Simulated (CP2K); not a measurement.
# AM1 run of BHOF2 (SMILES OB(F)F)

Aim: the vertical singlet–triplet gap of BHOF2 at AM1, from 2 runs. 

The results are computed with CP2K 2026.2.

4 further runs of the same task are left out: 4 set aside as unsound or not needed.

## 1. The structure to begin with

BHOF2 has 5 atoms, charge 0, and is taken as a singlet. As SMILES, `OB(F)F`. The coordinates come from a PBE0-D4/def2-TZVP relaxation.

Bond lengths: O1–B2 1.345 Å, B2–F3 1.317 Å, B2–F4 1.327 Å, O1–H5 0.960 Å. Angles: O1–B2–F3 119.5°, O1–B2–F4 122.2°, F3–B2–F4 118.3°, B2–O1–H5 113.5°.

## 2. The energy at AM1

molecule.xyz reads:

```xyz
5

O      0.038630     1.000750     0.174310
B      0.105760    -0.342460     0.137210
F      0.731030    -0.986880     1.100700
F     -0.439530    -1.051930    -0.843330
H     -0.435890     1.380520    -0.568880
```

molecule.inp reads:

```
&GLOBAL
  PROJECT_NAME molecule
  RUN_TYPE ENERGY
  PRINT_LEVEL MEDIUM
&END GLOBAL

&FORCE_EVAL
  METHOD QS
  &DFT
    &QS
      METHOD AM1
      EPS_DEFAULT 1.0E-10
      &SE
        &COULOMB
          CUTOFF [angstrom] 50
          RC_RANGE [angstrom] 0
        &END COULOMB
        &EXCHANGE
          CUTOFF [angstrom] 50
          RC_RANGE [angstrom] 0
        &END EXCHANGE
      &END SE
    &END QS
    &POISSON
      PERIODIC NONE
      POISSON_SOLVER ANALYTIC
    &END POISSON
    &SCF
      SCF_GUESS ATOMIC
      EPS_SCF 1.0E-06
      MAX_SCF 100
      ADDED_MOS 2
      &DIAGONALIZATION
        ALGORITHM STANDARD
      &END DIAGONALIZATION
      &MIXING
        METHOD DIRECT_P_MIXING
        ALPHA 0.4
      &END MIXING
    &END SCF
    &PRINT
      &MOMENTS
        PERIODIC F
        REFERENCE COM
        MAX_MOMENT 1
      &END MOMENTS
      &MO ON
        ENERGIES T
        OCCUPATION_NUMBERS T
        NDIGITS 6
        &EACH
          QS_SCF 0
        &END EACH
        ADD_LAST NUMERIC
      &END MO
      &HIRSHFELD OFF
      &END HIRSHFELD
    &END PRINT
  &END DFT
  &SUBSYS
    &CELL
      ABC 17.2 18.4 17.9
      PERIODIC NONE
    &END CELL
    &TOPOLOGY
      COORD_FILE_NAME molecule.xyz
      COORD_FILE_FORMAT XYZ
      &CENTER_COORDINATES
      &END CENTER_COORDINATES
    &END TOPOLOGY
  &END SUBSYS
&END FORCE_EVAL
```

Run with:

```console
OMP_NUM_THREADS=1 cp2k.psmp -i molecule.inp > molecule.out 2>&1
```

Output:

```text
CP2K| version string:                                       CP2K version 2026.2
[...]
 GLOBAL| Method name                                                        CP2K
[...]
 GLOBAL| Run type                                                         ENERGY
[...]
                             - Atoms:                                          5
[...]
                             - Spherical basis functions:                     17
[...]
 Number of electrons:                                                         24
[...]
     1 P_Mix/Diag. 0.40E+00    0.0     0.65313207       -45.9668353339 -4.60E+01
[...]
    16 DIIS/Diag.  0.21E-06    0.0     0.00000037       -50.6989596369 -1.08E-11
  *** SCF run converged in    16 steps ***
  Core-core repulsion energy [eV]:                           1460.82839662900324
  Core Hamiltonian energy [eV]:                             -2309.10649120712287
  Two-electron integral energy [eV]:                        -1062.62151445948757
  Electronic energy [eV]:                                   -2840.41724843686643
  Total energy [eV]:                                        -1379.58885180786319
  Atomic reference energy [eV]:                              1368.15926106725783
  Heat of formation [kcal/mol]:                              -263.57264485557397
[...]
 SE_DIPOLE| Moment [Debye]          0.78869127      -0.98769460       1.19587313
 SE_DIPOLE| Derivative [a.u.]       0.00000000       0.00000000       0.00000000
 ENERGY| Total FORCE_EVAL ( QS ) energy [hartree]            -50.698959636904533
[...]
```

Wall time 0.22 s (1 thread of Arm Neoverse V2, shared host).

## 3. The triplet at the same level

molecule.xyz is that of step 2.

gas.inp reads:

```
&GLOBAL
 PROJECT gas
 RUN_TYPE ENERGY
 PRINT_LEVEL MEDIUM
&END GLOBAL
&FORCE_EVAL
 METHOD QUICKSTEP
 &DFT
  MULTIPLICITY 3
  SPIN_POLARIZED T
  # Quickstep
  &QS
   METHOD AM1
   EPS_DEFAULT 1.0E-10
   &SE
    &COULOMB
     CUTOFF [angstrom] 50
     RC_RANGE [angstrom] 0
    &END COULOMB
    &EXCHANGE
     CUTOFF [angstrom] 50
     RC_RANGE [angstrom] 0
    &END EXCHANGE
   &END SE
  &END QS
  # cluster boundary conditions
  &POISSON
   PERIODIC NONE
   POISSON_SOLVER ANALYTIC
  &END POISSON
  # self-consistent field
  &SCF
   SCF_GUESS ATOMIC
   EPS_SCF 1.0E-06
   MAX_SCF 100
   ADDED_MOS 2
   &DIAGONALIZATION
    ALGORITHM STANDARD
   &END DIAGONALIZATION
   &MIXING
    METHOD DIRECT_P_MIXING
    ALPHA 0.4
   &END MIXING
  &END SCF
  &PRINT
   &MOMENTS
    PERIODIC F
    REFERENCE COM
    MAX_MOMENT 1
   &END MOMENTS
   &MO ON
    ENERGIES T
    OCCUPATION_NUMBERS T
    NDIGITS 6
    &EACH
     QS_SCF 0
    &END EACH
    ADD_LAST NUMERIC
   &END MO
   &HIRSHFELD OFF
   &END HIRSHFELD
  &END PRINT
 &END DFT
 # atoms, cell and kinds
 &SUBSYS
  # box in angstrom
  &CELL
   ABC 17.2 18.4 17.9
   PERIODIC NONE
  &END CELL
  &TOPOLOGY
   COORD_FILE_NAME molecule.xyz
   COORD_FILE_FORMAT XYZ
   &CENTER_COORDINATES
   &END CENTER_COORDINATES
  &END TOPOLOGY
 &END SUBSYS
&END FORCE_EVAL
```

Run with:

```console
OMP_NUM_THREADS=1 cp2k.psmp -i gas.inp -o gas.out
```

Output:

```text
CP2K| version string:                                       CP2K version 2026.2
[...]
 GLOBAL| Method name                                                        CP2K
[...]
 GLOBAL| Run type                                                         ENERGY
[...]
                             - Atoms:                                          5
[...]
                             - Spherical basis functions:                     17
[...]
 Number of electrons:                                                         13
[...]
     1 P_Mix/Diag. 0.40E+00    0.0     0.55821610       -45.9668353339 -4.60E+01
[...]
    20 DIIS/Diag.  0.40E-06    0.0     0.00000051       -50.4877532246 -6.22E-12
  *** SCF run converged in    20 steps ***
  Core-core repulsion energy [eV]:                           1460.82839662900324
  Core Hamiltonian energy [eV]:                             -2278.15405241070221
  Two-electron integral energy [eV]:                        -1113.03195453550984
  Electronic energy [eV]:                                   -2834.67002967845701
  Total energy [eV]:                                        -1373.84163304945378
  Atomic reference energy [eV]:                              1368.15926106725783
  Heat of formation [kcal/mol]:                              -131.03862127623972
[...]
 SE_DIPOLE| Moment [Debye]          0.48429548      -2.20134934       0.55839771
 SE_DIPOLE| Derivative [a.u.]       0.00000000       0.00000000       0.00000000
 ENERGY| Total FORCE_EVAL ( QS ) energy [hartree]            -50.487753224591742
[...]
```

It took 0.24 s on 1 thread of Arm Neoverse V2, shared host.

## 4. Outcome

At AM1:

| quantity | value |
| --- | --- |
| singlet: total energy | -50.69896 Eh |
| singlet: dipole moment | 1.74 D |
| singlet: HOMO energy | -13.71 eV |
| singlet: LUMO energy | 1.80 eV |
| singlet: HOMO–LUMO gap | 15.51 eV |
| singlet: heat of formation | -263.6 kcal/mol |
| triplet: total energy | -50.48775 Eh |
| triplet: dipole moment | 2.32 D |
| triplet: HOMO energy (highest over α and β) | -7.61 eV |
| triplet: LUMO energy (lowest over α and β) | -3.45 eV |
| triplet: heat of formation | -131.0 kcal/mol |
| vertical energy of the triplet above the singlet | 5.747 eV |

At this shape the triplet lies 5.75 eV (133 kcal/mol) above the singlet.
